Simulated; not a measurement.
# BaMgF4: the cell at several levels of theory, part 3 of 3

The system is BaMgF4, fluorite host, a generated structure that needn't be the ground state.

Plane waves. The steps go on from the part before.

## 4. Relaxation with PBEsol

The cell of step 2 is the starting point.

input.yaml

```yaml
crystal:
  lattice:
    - [3.9039676394, 0.0, 0.0]
    - [0.0, 3.9039676394, 0.0]
    - [0.0, 0.0, 5.9444391187]
  atoms:
    - { symbol: Mg, position: [0.0, 0.0, 0.0] }
    - { symbol: F, position: [0.0, 0.5, 0.7910698803] }
    - { symbol: F, position: [0.0, 0.5, 0.2089301197] }
    - { symbol: Ba, position: [0.5, 0.5, 0.5] }
    - { symbol: F, position: [0.5, 0.0, 0.2089301197] }
    - { symbol: F, position: [0.5, 0.0, 0.7910698803] }
kpoints:
  mp_grid: { grid: [6, 6, 4] }
hamiltonian:
  xc: pbesol
scf:
  occupations: { method: fermi_dirac, width: 0.02 }
relax:
  f_tol: 0.005
  cell: {}
```

Started as:

```sh
dft run input.yaml --threads 4 --pin off --max-ram 6451MiB --backend cpu --events-out ev --progress --plain --runs-dir out
```

Log:

```text
Warning: RAYON_NUM_THREADS=4 ignored (pool sized by the plan → 4); use --threads N
Engine: dft, aarch64-unknown-linux-gnu
Pseudopotentials: kind: paw
Pseudopotential: Mg, paw, valence charge 10, recommended cutoff 420 eV (normal), Mg.paw
Pseudopotential: F, paw, valence charge 7, recommended cutoff 420 eV (normal), F.paw
Pseudopotential: Ba, paw, valence charge 10, recommended cutoff 420 eV (normal), Ba.paw
Functional definition: PBEsol
  exchange = pbesol_x
  correlation = pbesol_c
Crystal: 6 atoms, lattice volume = 90.599 Å³
Basis set: ecut = 420 eV, 1771 PW (Γ), exchange–correlation on 54×54×80 points (8 copies of the dense FFT grid, shifted against one another)
Bands: 30, of which v1, the nominal top of the filled ones, is band 24 counted from 1 (23 counted from 0)
Symmetry: 16 space group operations
Space group: P4/mmm (ITA 123), of the structure as read, at distance tolerance 4.5e-5 Å
k-points: 30 of 144
Non-local potential: Mg, projectors of the file, l = 0: 3, l = 1: 2, l = 2: 1
Non-local potential: F, projectors of the file, l = 0: 2, l = 1: 2, l = 2: 1
Non-local potential: Ba, projectors of the file, l = 0: 3, l = 1: 2, l = 2: 2, l = 3: 2
PAW form: soft (Blöchl's): semilocal exchange-correlation on the pseudo side does not see the compensation charge
PAW frozen core: Mg, regenerated for the run's functional, and the local potential with it (the file was generated under x = pbe(κ = 0.804, μ = 0.2195149727645171), c = pbe(β = 0.06672455060314922))
PAW frozen core: F, regenerated for the run's functional, and the local potential with it (the file was generated under x = pbe(κ = 0.804, μ = 0.2195149727645171), c = pbe(β = 0.06672455060314922))
PAW frozen core: Ba, regenerated for the run's functional, and the local potential with it (the file was generated under x = pbe(κ = 0.804, μ = 0.2195149727645171), c = pbe(β = 0.06672455060314922))
PAW one-centre angular grid: Mg, 110 points (default); XC on 64 Gauss nodes
PAW one-centre angular grid: F, 110 points (default); XC on 64 Gauss nodes
PAW one-centre angular grid: Ba, 194 points (default); XC on 64 Gauss nodes
Initial density: superposition of atomic densities (neutral atoms: chi_scale 0, normalization atom), corrected by the library's trained network
Initial wavefunctions: pseudopotential atomic-orbital guess
Functional: x = pbesol(κ = 0.804, μ = 0.12345679012345678), c = pbesol(β = 0.046)
SCF iter   1: F=—  HF=-10986.065928 eV  |F-HF|=—  |Δ(HF+E_count)|=         —  Δρ=1.23e-2  dr2=8.50e-2  ethr=1.77e-3  ⟨swp⟩=9.8  Hψ=5152  notcnv=0  defer=2
preconditioner: auto → Resta (q_TF=auto, 2.454 Å⁻¹)  ε∞=3.3  [insulator: Δε(μ)=4.768 eV  Ē_g=16.173 eV  σ=0.020 eV  W_gap=1.00  n_scr=20 (ndim 8)  ℏωp=24.7 eV  f_vac=0.107  D(μ)=0.00/eV (n_scr^D=0)  ε∞_Penn≈3.3]
SCF iter   2: F=—  HF=-10986.040809 eV  |F-HF|=—  |Δ(HF+E_count)|=   2.51e-2  Δρ=2.10e-3  dr2=1.51e-3  ethr=1.77e-4  ⟨swp⟩=2.2  Hψ=1822  notcnv=0  defer=37
SCF iter   3: F=—  HF=-10986.040922 eV  |F-HF|=—  |Δ(HF+E_count)|=   1.13e-4  Δρ=8.05e-4  dr2=4.18e-4  ethr=3.15e-6  ⟨swp⟩=2.0  Hψ=1667  notcnv=0  defer=38
SCF iter   4: F=—  HF=-10986.041282 eV  |F-HF|=—  |Δ(HF+E_count)|=   3.60e-4  Δρ=1.72e-4  dr2=2.16e-5  ethr=8.71e-7  ⟨swp⟩=2.1  Hψ=1508  notcnv=0  defer=38
SCF iter   5: F=—  HF=-10986.041100 eV  |F-HF|=—  |Δ(HF+E_count)|=   1.82e-4  Δρ=3.18e-5  dr2=1.38e-6  ethr=4.51e-8  ⟨swp⟩=2.0  Hψ=1550  notcnv=0  defer=38
SCF iter   6: F=-10986.041104 eV  HF=-10986.041104 eV  |F-HF|=6.38e-8  |Δ(HF+E_count)|=   3.33e-6  Δρ=7.09e-6  dr2=3.11e-8  ethr=2.08e-10  ⟨swp⟩=5.6  Hψ=3846  notcnv=0
SCF 1 converged in 6 iterations: F = -10986.041104 eV  dr2 = 3.11e-8
relax step   1: F+E_penalty+E_count = -10986.04110372 eV  Δ(F+E_penalty+E_count) = +0.000e0 eV  max|allowed force component| = 5.900e-2 eV/Å  Δτ_max = 0.0000 Å  P = -3.288 GPa  Ω = 90.599 Å³  (6 SCF iters, dr2 threshold 1.00e-7 eV, accepted)
Crystal: 6 atoms, lattice volume = 85.304 Å³
Basis set: ecut = 420 eV, 1691 PW (Γ), exchange–correlation on 54×54×80 points (8 copies of the dense FFT grid, shifted against one another)
Initial density: handed on by an earlier stage of this run
Initial wavefunctions: those handed on with the density
iter 1 solved again at ethr=1.03e-4 eV; its pass at ethr=3.10e-3 eV (dr2=4.93e-2 eV) is discarded
SCF iter   1: F=—  HF=-10986.050707 eV  |F-HF|=—  |Δ(HF+E_count)|=         —  Δρ=6.95e-3  dr2=4.95e-2  ethr=1.03e-4  ⟨swp⟩=2.1  Hψ=5382  notcnv=0
preconditioner: auto → Resta (q_TF=auto, 2.479 Å⁻¹)  ε∞=3.3  [insulator: Δε(μ)=5.071 eV  Ē_g=16.665 eV  σ=0.020 eV  W_gap=1.00  n_scr=20 (ndim 8)  ℏωp=25.4 eV  f_vac=0.091  D(μ)=0.00/eV (n_scr^D=0)  ε∞_Penn≈3.3]
SCF iter   2: F=—  HF=-10986.037138 eV  |F-HF|=—  |Δ(HF+E_count)|=   1.36e-2  Δρ=3.86e-3  dr2=1.25e-2  ethr=1.03e-4  ⟨swp⟩=3.5  Hψ=1491  notcnv=0
SCF iter   3: F=—  HF=-10986.033773 eV  |F-HF|=—  |Δ(HF+E_count)|=   3.37e-3  Δρ=1.58e-3  dr2=2.48e-3  ethr=2.61e-5  ⟨swp⟩=3.2  Hψ=1796  notcnv=0  defer=17
SCF iter   4: F=—  HF=-10986.033433 eV  |F-HF|=—  |Δ(HF+E_count)|=   3.40e-4  Δρ=4.44e-4  dr2=1.39e-4  ethr=5.17e-6  ⟨swp⟩=2.6  Hψ=1542  notcnv=0  defer=17
SCF iter   5: F=—  HF=-10986.033474 eV  |F-HF|=—  |Δ(HF+E_count)|=   4.13e-5  Δρ=8.24e-5  dr2=6.66e-6  ethr=2.89e-7  ⟨swp⟩=2.0  Hψ=1629  notcnv=0  defer=18
SCF iter   6: F=-10986.033496 eV  HF=-10986.033494 eV  |F-HF|=1.55e-6  |Δ(HF+E_count)|=   2.02e-5  Δρ=2.20e-5  dr2=4.88e-7  ethr=1.25e-9  ⟨swp⟩=3.8  Hψ=3959  notcnv=0
SCF 2 converged in 6 iterations: F = -10986.033496 eV  dr2 = 4.88e-7
relax step   2: F+E_penalty+E_count = -10986.03349584 eV  Δ(F+E_penalty+E_count) = +7.608e-3 eV  max|allowed force component| = 5.369e-1 eV/Å  Δτ_max = 0.0428 Å  P = +2.806 GPa  Ω = 85.304 Å³  energy of the carried Pulay correction = +1.946e-2 eV  (6 SCF iters, dr2 threshold 6.00e-7 eV, rejected (line search))
Crystal: 6 atoms, lattice volume = 86.899 Å³
Basis set: ecut = 420 eV, 1723 PW (Γ), exchange–correlation on 54×54×80 points (8 copies of the dense FFT grid, shifted against one another)
iter 1 solved again at ethr=3.65e-5 eV; its pass at ethr=3.10e-3 eV (dr2=1.75e-2 eV) is discarded
SCF iter   1: F=—  HF=-10986.100283 eV  |F-HF|=—  |Δ(HF+E_count)|=         —  Δρ=6.05e-3  dr2=1.76e-2  ethr=3.65e-5  ⟨swp⟩=2.5  Hψ=5206  notcnv=0
preconditioner: auto → Resta (q_TF=auto, 2.471 Å⁻¹)  ε∞=3.3  [insulator: Δε(μ)=5.101 eV  Ē_g=16.580 eV  σ=0.020 eV  W_gap=1.00  n_scr=20 (ndim 8)  ℏωp=25.2 eV  f_vac=0.104  D(μ)=0.00/eV (n_scr^D=0)  ε∞_Penn≈3.3]
SCF iter   2: F=—  HF=-10986.095323 eV  |F-HF|=—  |Δ(HF+E_count)|=   4.96e-3  Δρ=3.11e-3  dr2=4.52e-3  ethr=3.65e-5  ⟨swp⟩=4.1  Hψ=1739  notcnv=0
SCF iter   3: F=—  HF=-10986.094018 eV  |F-HF|=—  |Δ(HF+E_count)|=   1.31e-3  Δρ=1.03e-3  dr2=6.62e-4  ethr=9.42e-6  ⟨swp⟩=3.0  Hψ=1701  notcnv=0
SCF iter   4: F=—  HF=-10986.093875 eV  |F-HF|=—  |Δ(HF+E_count)|=   1.43e-4  Δρ=3.06e-4  dr2=6.60e-5  ethr=1.38e-6  ⟨swp⟩=2.0  Hψ=1491  notcnv=0
SCF iter   5: F=—  HF=-10986.093731 eV  |F-HF|=—  |Δ(HF+E_count)|=   1.43e-4  Δρ=5.20e-5  dr2=2.98e-6  ethr=1.37e-7  ⟨swp⟩=2.0  Hψ=1374  notcnv=0
SCF iter   6: F=—  HF=-10986.093732 eV  |F-HF|=—  |Δ(HF+E_count)|=   6.60e-7  Δρ=8.08e-6  dr2=7.45e-8  ethr=6.22e-9  ⟨swp⟩=2.0  Hψ=1432  notcnv=0
SCF iter   7: F=—  HF=-10986.093732 eV  |F-HF|=—  |Δ(HF+E_count)|=   2.20e-7  Δρ=2.11e-6  dr2=4.53e-9  ethr=1.55e-10  ⟨swp⟩=2.0  Hψ=1613  notcnv=0
SCF iter   8: F=—  HF=-10986.093732 eV  |F-HF|=—  |Δ(HF+E_count)|=   1.42e-8  Δρ=6.27e-7  dr2=5.06e-10  ethr=9.43e-12  ⟨swp⟩=2.0  Hψ=1565  notcnv=0
SCF iter   9: F=-10986.093732 eV  HF=-10986.093732 eV  |F-HF|=1.09e-10  |Δ(HF+E_count)|=   1.43e-9  Δρ=1.96e-7  dr2=3.82e-11  ethr=1.00e-12  ⟨swp⟩=5.0  Hψ=3702  notcnv=0
SCF 3 converged in 9 iterations: F = -10986.093732 eV  dr2 = 3.82e-11
relax step   3: F+E_penalty+E_count = -10986.09373227 eV  Δ(F+E_penalty+E_count) = -5.263e-2 eV  max|allowed force component| = 3.415e-2 eV/Å  Δτ_max = 0.0059 Å  P = -0.120 GPa  Ω = 86.899 Å³  energy of the carried Pulay correction = +1.348e-2 eV  (9 SCF iters, accepted)
Crystal: 6 atoms, lattice volume = 86.789 Å³
iter 1 solved again at ethr=1.09e-7 eV; its pass at ethr=3.10e-3 eV (dr2=5.24e-5 eV) is discarded
SCF iter   1: F=—  HF=-10986.094524 eV  |F-HF|=—  |Δ(HF+E_count)|=         —  Δρ=3.90e-4  dr2=5.63e-5  ethr=1.09e-7  ⟨swp⟩=2.5  Hψ=4964  notcnv=0
preconditioner: auto → Resta (q_TF=auto, 2.472 Å⁻¹)  ε∞=3.3  [insulator: Δε(μ)=5.060 eV  Ē_g=16.546 eV  σ=0.020 eV  W_gap=1.00  n_scr=20 (ndim 8)  ℏωp=25.2 eV  f_vac=0.101  D(μ)=0.00/eV (n_scr^D=0)  ε∞_Penn≈3.3]
SCF iter   2: F=—  HF=-10986.094354 eV  |F-HF|=—  |Δ(HF+E_count)|=   1.70e-4  Δρ=1.98e-4  dr2=1.22e-5  ethr=1.09e-7  ⟨swp⟩=2.1  Hψ=1268  notcnv=0
SCF iter   3: F=—  HF=-10986.094352 eV  |F-HF|=—  |Δ(HF+E_count)|=   2.04e-6  Δρ=6.05e-5  dr2=2.03e-6  ethr=2.54e-8  ⟨swp⟩=2.0  Hψ=1461  notcnv=0
SCF iter   4: F=—  HF=-10986.094351 eV  |F-HF|=—  |Δ(HF+E_count)|=   2.75e-7  Δρ=1.62e-5  dr2=1.70e-7  ethr=4.23e-9  ⟨swp⟩=2.0  Hψ=1411  notcnv=0
SCF iter   5: F=-10986.094351 eV  HF=-10986.094351 eV  |F-HF|=1.24e-8  |Δ(HF+E_count)|=   7.39e-8  Δρ=2.34e-6  dr2=5.86e-9  ethr=1.54e-10  ⟨swp⟩=4.6  Hψ=3201  notcnv=0
SCF 4 converged in 5 iterations: F = -10986.094351 eV  dr2 = 5.86e-9
relax step   4: F+E_penalty+E_count = -10986.09435148 eV  Δ(F+E_penalty+E_count) = -6.192e-4 eV  max|allowed force component| = 7.597e-3 eV/Å  Δτ_max = 0.0030 Å  P = +0.008 GPa  Ω = 86.789 Å³  energy of the carried Pulay correction = +1.388e-2 eV  (5 SCF iters, dr2 threshold 7.39e-8 eV, accepted)
Crystal: 6 atoms, lattice volume = 86.801 Å³
iter 1 solved again at ethr=3.33e-9 eV; its pass at ethr=3.10e-3 eV (dr2=1.60e-6 eV) is discarded
SCF iter   1: F=—  HF=-10986.094479 eV  |F-HF|=—  |Δ(HF+E_count)|=         —  Δρ=7.33e-5  dr2=1.78e-6  ethr=3.33e-9  ⟨swp⟩=3.0  Hψ=5581  notcnv=0
preconditioner: auto → Resta (q_TF=auto, 2.472 Å⁻¹)  ε∞=3.3  [insulator: Δε(μ)=5.064 eV  Ē_g=16.549 eV  σ=0.020 eV  W_gap=1.00  n_scr=20 (ndim 8)  ℏωp=25.2 eV  f_vac=0.101  D(μ)=0.00/eV (n_scr^D=0)  ε∞_Penn≈3.3]
SCF iter   2: F=—  HF=-10986.094325 eV  |F-HF|=—  |Δ(HF+E_count)|=   1.55e-4  Δρ=3.75e-5  dr2=4.42e-7  ethr=3.33e-9  ⟨swp⟩=2.0  Hψ=1459  notcnv=0
SCF iter   3: F=—  HF=-10986.094325 eV  |F-HF|=—  |Δ(HF+E_count)|=   5.92e-8  Δρ=1.27e-5  dr2=8.38e-8  ethr=9.20e-10  ⟨swp⟩=2.0  Hψ=1346  notcnv=0
SCF iter   4: F=-10986.094325 eV  HF=-10986.094325 eV  |F-HF|=2.68e-9  |Δ(HF+E_count)|=   1.05e-8  Δρ=2.47e-6  dr2=4.46e-9  ethr=1.65e-11  ⟨swp⟩=3.8  Hψ=3871  notcnv=0
SCF 5 converged in 4 iterations: F = -10986.094325 eV  dr2 = 4.46e-9
relax step   5: F+E_penalty+E_count = -10986.09432483 eV  Δ(F+E_penalty+E_count) = +2.665e-5 eV  max|allowed force component| = 2.727e-4 eV/Å  Δτ_max = 0.0004 Å  P = +0.002 GPa  Ω = 86.801 Å³  energy of the carried Pulay correction = +1.384e-2 eV  (4 SCF iters, dr2 threshold 7.92e-9 eV, accepted)
Initial wavefunctions: pseudopotential atomic-orbital guess (no wavefunctions were taken with the density)
iter 1 solved again at ethr=9.61e-7 eV; its pass at ethr=3.10e-3 eV (dr2=4.62e-4 eV) is discarded
SCF iter   1: F=—  HF=-10986.084048 eV  |F-HF|=—  |Δ(HF+E_count)|=         —  Δρ=3.88e-4  dr2=1.86e-5  ethr=9.61e-7  ⟨swp⟩=3.1  Hψ=7531  notcnv=0
preconditioner: auto → Resta (q_TF=auto, 2.472 Å⁻¹)  ε∞=3.3  [insulator: Δε(μ)=5.063 eV  Ē_g=16.548 eV  σ=0.020 eV  W_gap=1.00  n_scr=20 (ndim 8)  ℏωp=25.2 eV  f_vac=0.101  D(μ)=0.00/eV (n_scr^D=0)  ε∞_Penn≈3.3]
SCF iter   2: F=—  HF=-10986.083898 eV  |F-HF|=—  |Δ(HF+E_count)|=   1.50e-4  Δρ=1.67e-4  dr2=4.84e-6  ethr=3.88e-8  ⟨swp⟩=2.0  Hψ=1544  notcnv=0
SCF iter   3: F=—  HF=-10986.083903 eV  |F-HF|=—  |Δ(HF+E_count)|=   4.95e-6  Δρ=7.14e-5  dr2=5.38e-7  ethr=1.01e-8  ⟨swp⟩=2.5  Hψ=1392  notcnv=0
SCF iter   4: F=—  HF=-10986.083904 eV  |F-HF|=—  |Δ(HF+E_count)|=   7.77e-7  Δρ=1.56e-6  dr2=1.35e-9  ethr=1.12e-9  ⟨swp⟩=2.0  Hψ=1490  notcnv=0
SCF iter   5: F=—  HF=-10986.083904 eV  |F-HF|=—  |Δ(HF+E_count)|=   1.38e-9  Δρ=4.59e-7  dr2=9.24e-11  ethr=1.00e-12  ⟨swp⟩=5.9  Hψ=3914  notcnv=0
SCF iter   6: F=-10986.083904 eV  HF=-10986.083904 eV  |F-HF|=2.55e-11  |Δ(HF+E_count)|=  1.82e-12  Δρ=1.22e-7  dr2=1.85e-11  ethr=1.00e-12  ⟨swp⟩=4.5  Hψ=3180  notcnv=0
SCF 6 converged in 6 iterations: F = -10986.083904 eV  dr2 = 1.85e-11
relax step   6: F+E_penalty+E_count = -10986.08390388 eV  Δ(F+E_penalty+E_count) = +1.042e-2 eV  max|allowed force component| = 7.838e-4 eV/Å  Δτ_max = 0.0000 Å  P = -0.266 GPa  Ω = 86.801 Å³  stress off target by 2.72e-1 GPa  SCF on the basis re-selected at this cell (its energy is not comparable with the rows above)  (6 SCF iters)
basis re-selected at this cell: Δ(F+E_penalty+E_count) = +1.042e-2 eV, ΔP = -0.267 GPa vs the last step (what re-selecting the basis moved, of the pressure what is left beyond the Pulay correction that the steps carried, after the strain that the cell walked since its last selection, with what the two solves' SCF thresholds leave and, on support functions, any second-order correction that the steps lacked; it is no measure of the basis error at this ecutwfc). This SCF's stress stands 2.72e-1 GPa from its target on what of the cell is left free (relax.cell.stress_tol is 5.00e-2 GPa) and its largest allowed force component is 7.84e-4 eV/Å (relax.f_tol is 5.00e-3 eV/Å): not within both, so this SCF does not close the relaxation
Crystal: 6 atoms, lattice volume = 86.512 Å³
iter 1 solved again at ethr=2.23e-7 eV; its pass at ethr=3.10e-3 eV (dr2=1.07e-4 eV) is discarded
SCF iter   1: F=—  HF=-10986.085417 eV  |F-HF|=—  |Δ(HF+E_count)|=         —  Δρ=2.75e-4  dr2=1.17e-4  ethr=2.23e-7  ⟨swp⟩=2.0  Hψ=4920  notcnv=0
preconditioner: auto → Resta (q_TF=auto, 2.473 Å⁻¹)  ε∞=3.3  [insulator: Δε(μ)=5.056 eV  Ē_g=16.560 eV  σ=0.020 eV  W_gap=1.00  n_scr=20 (ndim 8)  ℏωp=25.2 eV  f_vac=0.100  D(μ)=0.00/eV (n_scr^D=0)  ε∞_Penn≈3.3]
SCF iter   2: F=—  HF=-10986.085232 eV  |F-HF|=—  |Δ(HF+E_count)|=   1.86e-4  Δρ=1.59e-4  dr2=2.95e-5  ethr=2.23e-7  ⟨swp⟩=2.2  Hψ=1266  notcnv=0
SCF iter   3: F=—  HF=-10986.085225 eV  |F-HF|=—  |Δ(HF+E_count)|=   6.76e-6  Δρ=7.78e-5  dr2=5.32e-6  ethr=6.14e-8  ⟨swp⟩=2.0  Hψ=1277  notcnv=0
SCF iter   4: F=—  HF=-10986.085225 eV  |F-HF|=—  |Δ(HF+E_count)|=   3.11e-7  Δρ=2.03e-5  dr2=4.26e-7  ethr=1.11e-8  ⟨swp⟩=2.0  Hψ=1319  notcnv=0
SCF iter   5: F=-10986.085225 eV  HF=-10986.085225 eV  |F-HF|=5.96e-8  |Δ(HF+E_count)|=   4.76e-7  Δρ=4.48e-6  dr2=2.21e-8  ethr=3.86e-10  ⟨swp⟩=4.6  Hψ=3162  notcnv=0
SCF 7 converged in 5 iterations: F = -10986.085225 eV  dr2 = 2.21e-8
relax step   7: F+E_penalty+E_count = -10986.08522511 eV  Δ(F+E_penalty+E_count) = -1.321e-3 eV  max|allowed force component| = 2.271e-4 eV/Å  Δτ_max = 0.0009 Å  P = -0.010 GPa  Ω = 86.512 Å³  energy of the carried Pulay correction = +1.066e-3 eV  (5 SCF iters, dr2 threshold 1.85e-7 eV, accepted)
iter 1 solved again at ethr=1.07e-6 eV; its pass at ethr=3.10e-3 eV (dr2=5.12e-4 eV) is discarded
SCF iter   1: F=—  HF=-10986.084186 eV  |F-HF|=—  |Δ(HF+E_count)|=         —  Δρ=4.21e-5  dr2=2.36e-7  ethr=1.07e-6  ⟨swp⟩=3.1  Hψ=7494  notcnv=0
eigensolver tolerance schedule: the retry pair's looser diagonalisation over-reported the residual by 2168.13 of it (diagonalisation noise at 2.94 of the residual, at the tolerance the schedule requests for it); recorded, not acted on — ethr = c·dr2/N_el stays at c = 1.0e-1
preconditioner: auto → Resta (q_TF=auto, 2.473 Å⁻¹)  ε∞=3.3  [insulator: Δε(μ)=5.067 eV  Ē_g=16.566 eV  σ=0.020 eV  W_gap=1.00  n_scr=20 (ndim 8)  ℏωp=25.2 eV  f_vac=0.100  D(μ)=0.00/eV (n_scr^D=0)  ε∞_Penn≈3.3]
SCF iter   2: F=—  HF=-10986.084032 eV  |F-HF|=—  |Δ(HF+E_count)|=   1.54e-4  Δρ=1.87e-5  dr2=6.24e-8  ethr=4.92e-10  ⟨swp⟩=3.0  Hψ=1931  notcnv=0
SCF iter   3: F=—  HF=-10986.084032 eV  |F-HF|=—  |Δ(HF+E_count)|=   6.58e-8  Δρ=6.68e-6  dr2=9.71e-9  ethr=1.30e-10  ⟨swp⟩=2.1  Hψ=1473  notcnv=0
SCF iter   4: F=—  HF=-10986.084032 eV  |F-HF|=—  |Δ(HF+E_count)|=   1.93e-8  Δρ=8.84e-7  dr2=9.19e-10  ethr=2.02e-11  ⟨swp⟩=2.2  Hψ=1367  notcnv=0
SCF iter   5: F=—  HF=-10986.084032 eV  |F-HF|=—  |Δ(HF+E_count)|=   2.89e-9  Δρ=3.01e-7  dr2=8.41e-11  ethr=1.92e-12  ⟨swp⟩=2.0  Hψ=1564  notcnv=0
SCF iter   6: F=-10986.084032 eV  HF=-10986.084032 eV  |F-HF|=1.82e-12  |Δ(HF+E_count)|=  2.11e-10  Δρ=1.12e-7  dr2=3.53e-12  ethr=1.00e-12  ⟨swp⟩=4.4  Hψ=3189  notcnv=0
SCF 8 converged in 6 iterations: F = -10986.084032 eV  dr2 = 3.53e-12
relax step   8: F+E_penalty+E_count = -10986.08403194 eV  Δ(F+E_penalty+E_count) = +1.193e-3 eV  max|allowed force component| = 2.669e-4 eV/Å  Δτ_max = 0.0000 Å  P = -0.025 GPa  Ω = 86.512 Å³  stress off target by 2.77e-2 GPa  SCF on the basis re-selected at this cell (its energy is not comparable with the rows above)  (6 SCF iters)
basis re-selected at this cell: Δ(F+E_penalty+E_count) = +1.193e-3 eV, ΔP = -0.015 GPa vs the last step (what re-selecting the basis moved, of the pressure what is left beyond the Pulay correction that the steps carried, after the strain that the cell walked since its last selection, with what the two solves' SCF thresholds leave and, on support functions, any second-order correction that the steps lacked; it is no measure of the basis error at this ecutwfc). This SCF's stress stands 2.77e-2 GPa from its target on what of the cell is left free (relax.cell.stress_tol is 5.00e-2 GPa) and its largest allowed force component is 2.67e-4 eV/Å (relax.f_tol is 5.00e-3 eV/Å): within both
SCF converged after 6 iterations
Free energy (F): -10986.084032 eV
Harris-Foulkes:  -10986.084032 eV  (|F-HF|=1.82e-12)
Internal energy: -10986.084032 eV  (E = F + TS)
E sigma→0 (E₀):  -10986.084032 eV
Fermi energy:    6.662961 eV
--- Per-component energies (eV) ---
  E_band       = -470.951074
  E_kinetic    = 1075.251834
  E_local      = -4244.988995  (includes V_loc(G=0)·N_el)
  E_nonlocal   = 449.194966
  E_hartree    = 1580.885293
  E_xc         = -513.513236
  E_vxc        = -582.943183  (∫ρ·V_xc dr)
  E_paw        = -6197.438420  (= ΣΔE_a)
  E_vpaw       = -329.244299  (= ΣTr[D̂ρ^β])
  E_aug_tail   = 0.008025  (compensation charges beyond the density's cutoff)
  E_ewald      = -3135.863565
  E_core_change = 0.380066  (= ΣΔE_core)
  E_smearing   = -0.000000  (= −TS)
  E_closure    = -0.000000  (closes the sum)
  Σ components = -10986.084032   (vs F -10986.084032, Δ=0.00e0)
--- Forces (eV/Å), atoms counted from 1 ---
  atom   1  Mg    -0.00000000    -0.00000000     0.00000000
  atom   2  F     -0.00000000     0.00000000     0.00026690
  atom   3  F      0.00000000     0.00000000    -0.00026690
  atom   4  Ba     0.00000000     0.00000000     0.00000000
  atom   5  F     -0.00000000     0.00000000    -0.00026690
  atom   6  F      0.00000000     0.00000000     0.00026690
  max |Σ_I F_I| component: 4.73e-30 eV/Å
--- Stress (GPa, compression-positive) ---
       -0.027693       0.000000       0.000000
        0.000000      -0.027693       0.000000
        0.000000       0.000000      -0.020963
  P = ⅓ Tr σ = -0.0254 GPa (-0.254 kbar)
--- Relaxed structure (6 steps of the walk, 5 accepted, 2 SCFs on fresh bases) ---
  F+E_penalty+E_count = -10986.08403194 eV   max|allowed force component| = 2.669e-4 eV/Å   (the final SCF, on the basis selected at the relaxed cell)
  cell:  # Å, volume = 86.5115 Å³
    - [3.8382033308165857, -1.1299937298478312e-33, 0.0]
    - [-1.2974002083438063e-33, 3.8382033308165857, 0.0]
    - [0.0, 0.0, 5.872430927067239]
  atoms:
    - { symbol: Mg, position: [-3.344646384143891e-35, -7.579753178806466e-36, -4.711723942875109e-20] }
    - { symbol: F, position: [3.8588089845727804e-34, 0.5, 0.7917863476196236] }
    - { symbol: F, position: [3.8588089845727804e-34, 0.5, 0.20821365238037665] }
    - { symbol: Ba, position: [0.5, 0.5, 0.5000000000000001] }
    - { symbol: F, position: [0.5, -5.074580518014498e-35, 0.20821365238037665] }
    - { symbol: F, position: [0.5, 6.025261425186831e-35, 0.7917863476196236] }
```

It took 9.8 s on 4 threads of Arm Neoverse V1, shared host; peak memory 0.44 GiB.

Step by step:

```
step  energy change (meV/atom)  largest force (eV/Å)  pressure (GPa)  volume (Å³/atom)
   1                       0.0                0.0590           -3.29            15.100
  2*                       1.3                0.5369            2.81            14.217
   3                      -8.8                0.0342           -0.12            14.483
   4                      -8.9                0.0076            0.01            14.465
   5                      -8.9                0.0003            0.00            14.467
   6                      -7.1                0.0008           -0.27            14.467
   7                      -7.4                0.0002           -0.01            14.419
   8                      -7.2                0.0003           -0.03            14.419
```

A star marks a trial step that the optimiser took back.

Steps 6, 8 solve the same cell on a plane-wave basis chosen anew, so the energy can jump there without a move.

The table lists every geometry solved, with passes on a fresh basis, whose energies don't compare exactly with the rows above.

|  | before | after | change |
| --- | --- | --- | --- |
| a (Å) | 3.904 | 3.838 | -1.68 % |
| c (Å) | 5.944 | 5.872 | -1.21 % |
| volume (Å³/atom) | 15.100 | 14.419 | -4.51 % |
| shortest distance (Å) | 2.314 | 2.276 | -1.65 % |
| space group | P4/mmm | P4/mmm | same |

## 5. Results

What follows sums up all 3 parts.

| level | a (Å) | c (Å) | volume (Å³/atom) | space group | SCF geometries |
| --- | --- | --- | --- | --- | --- |
| PBE | 3.904 | 5.944 | 15.100 | P4/mmm | 11 |
| r2SCAN | 3.835 | 5.926 | 14.524 | P4/mmm | 6 |
| PBEsol | 3.838 | 5.872 | 14.419 | P4/mmm | 8 |

In words: The first relaxation changed the volume by +6.2 % from the start. The volume runs from PBEsol (least) to PBE (most), a spread of 4.7 %, or 1.6 % in length if all axes shared it alike.
